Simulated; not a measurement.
C₂H₆F₂OSi, SMILES CC(O)(F)[SiH2]F, a geometry optimisation

Program: an electronic-structure code through its Python package.

Interactive session:
```pycon
>>> import itertools
>>> import warnings
>>> import dft
>>> from ase.data import atomic_numbers, covalent_radii
>>> import numpy as np
>>> import pandas as pd
>>> BASIS = "def2-SVP"
>>> FUNCTIONAL = "hf"
>>> warnings.simplefilter("ignore", dft.DeckWarning)
>>> geometry_ang = [
...     ("C", [0.1104, -0.751, 1.245]),
...     ("C", [0.4408, -0.0934, -0.1109]),
...     ("O", [1.5517, 0.7448, 0.1002]),
...     ("F", [1.0101, -1.0904, -0.893]),
...     ("Si", [-1.0146, 0.674, -1.0636]),
...     ("F", [-1.735, 1.7878, -0.1097]),
...     ("H", [0.9578, -1.1937, 1.6914]),
...     ("H", [-0.6808, -1.4487, 1.1162]),
...     ("H", [-0.2797, 0.0736, 1.9823]),
...     ("H", [2.3179, 0.2411, -0.2624]),
...     ("H", [-2.0403, -0.354, -1.3723]),
...     ("H", [-0.5613, 1.3547, -2.2893]),
... ]
>>> molecule = dft.Crystal.molecule()
>>> for symbol, xyz in geometry_ang:
...     molecule = molecule.atom(symbol, xyz)
...
>>> job = molecule.calculation()
>>> job = job.basis(gaussian=BASIS)
>>> job = job.functional(FUNCTIONAL)
>>> symbols = [site.symbol for site in molecule.cartesian_sites]
>>> start = np.array([site.position_ang for site in molecule.cartesian_sites], dtype=float)
>>> r = job.relax(force_tolerance=0.01).run(threads=1, pin="off").report
>>> end = np.array(r["positions_ang"])
>>> for key in ("converged", "free_energy_ev", "reference_energy_ev", "n_frozen", "n_occupied", "n_virtual"):
...     print(f"{key:22s} {r[key]}")
...
converged              True
free_energy_ev         -17458.510277048885
reference_energy_ev    -17458.510277048885
n_frozen               0
n_occupied             [29, 29]
n_virtual              [89, 89]
>>> # pairs closer than 1.2 times the sum of covalent radii, before or after
>>> radius = [covalent_radii[atomic_numbers[s]] for s in symbols]
>>> span = lambda where, i, j: np.linalg.norm(where[i] - where[j])
>>> bonded = [(i, j) for i, j in itertools.combinations(range(len(symbols)), 2) if min(span(start, i, j), span(end, i, j)) < 1.2 * (radius[i] + radius[j])]
>>> print("pair        before    after (A)")
pair        before    after (A)
>>> for i, j in bonded:
...     print(f"{symbols[i]}{i}-{symbols[j]}{j}".ljust(10), f"{span(start, i, j):8.4f} {span(end, i, j):8.4f}")
...
C0-C1        1.5427   1.5131
C0-H6        1.0552   1.0934
C0-H7        1.0627   1.0895
C0-H8        1.1729   1.0894
C1-O2        1.4076   1.3694
C1-F3        1.3892   1.3846
C1-Si4       1.9012   1.9117
O2-H9        0.9860   0.9477
Si4-F5       1.6338   1.6131
Si4-H10      1.4846   1.4728
Si4-H11      1.4735   1.4687
>>> for first, second in list(itertools.combinations(bonded, 2)):
...     shared = set(first) & set(second)
...     if shared and symbols[(j := shared.pop())] != "H":
...         i, k = sorted((set(first) | set(second)) - {j})
...         u, v = end[i] - end[j], end[k] - end[j]
...         angle = np.degrees(np.arccos(np.clip(u @ v / np.linalg.norm(u) / np.linalg.norm(v), -1, 1)))
...         print(f"final angle {symbols[i]}{i}-{symbols[j]}{j}-{symbols[k]}{k}: {angle:.2f} deg")
...
final angle C1-C0-H6: 109.47 deg
final angle C1-C0-H7: 111.02 deg
final angle C1-C0-H8: 110.18 deg
final angle C0-C1-O2: 112.50 deg
final angle C0-C1-F3: 106.96 deg
final angle C0-C1-Si4: 116.13 deg
final angle H6-C0-H7: 107.96 deg
final angle H6-C0-H8: 109.06 deg
final angle H7-C0-H8: 109.10 deg
final angle O2-C1-F3: 108.48 deg
final angle O2-C1-Si4: 107.18 deg
final angle C1-O2-H9: 110.85 deg
final angle F3-C1-Si4: 105.13 deg
final angle C1-Si4-F5: 107.60 deg
final angle C1-Si4-H10: 109.67 deg
final angle C1-Si4-H11: 110.40 deg
final angle F5-Si4-H10: 107.69 deg
final angle F5-Si4-H11: 109.13 deg
final angle H10-Si4-H11: 112.20 deg
>>> charges = r["charge_distribution"]
>>> table = pd.DataFrame({"atom": symbols, "mulliken": charges["mulliken_charges_e"], "lowdin": charges["lowdin_charges_e"]})
>>> table.round(3)
   atom  mulliken  lowdin
0     C    -0.035   0.018
1     C     0.188  -0.218
2     O    -0.393   0.120
3     F    -0.392  -0.029
4    Si     1.077   0.422
5     F    -0.479  -0.101
6     H     0.037   0.001
7     H     0.051   0.008
8     H     0.060   0.012
9     H     0.191  -0.029
10    H    -0.162  -0.107
11    H    -0.142  -0.098
>>> print("dipole (e A):", np.round(charges["dipole_moment_e_ang"], 4) + 0.0)
dipole (e A): [ 0.1073 -0.2334  0.2528]
>>> with open("c2h6f2osi_opt.xyz", "w") as handle:
...     handle.write(f"{len(symbols)}\nrelaxed C2H6F2OSi\n")
...     handle.writelines(f"{s:2s} {x:11.6f} {y:11.6f} {z:11.6f}\n" for s, (x, y, z) in zip(symbols, end))
...
21
```

It writes `c2h6f2osi_opt.xyz`:
```text
12
relaxed C2H6F2OSi
C     0.147665   -0.722006    1.198741
C     0.447762   -0.152338   -0.170475
O     1.473654    0.754395   -0.147575
F     0.818748   -1.214558   -0.977501
Si   -1.017452    0.675500   -1.077425
F    -1.617136    1.810508   -0.100633
H     1.043204   -1.207868    1.595545
H    -0.644236   -1.468382    1.146460
H    -0.156278    0.073291    1.878327
H     2.218856    0.408738    0.325054
H    -2.078939   -0.317644   -1.314139
H    -0.558847    1.305165   -2.322480
```

These settings explore the input space; basis and method may be short of convergence. The end point is the stationary point reached from this start; no frequency run checks that it is a minimum, and the basis set is modest. The Löwdin charges here are taken after orthogonalising the functions within each atom; they differ from plain Löwdin charges, and their signs can be unphysical. Run time: 48 s on 1 thread of Arm Neoverse V1, on a shared host, peak memory 0.37 GiB.
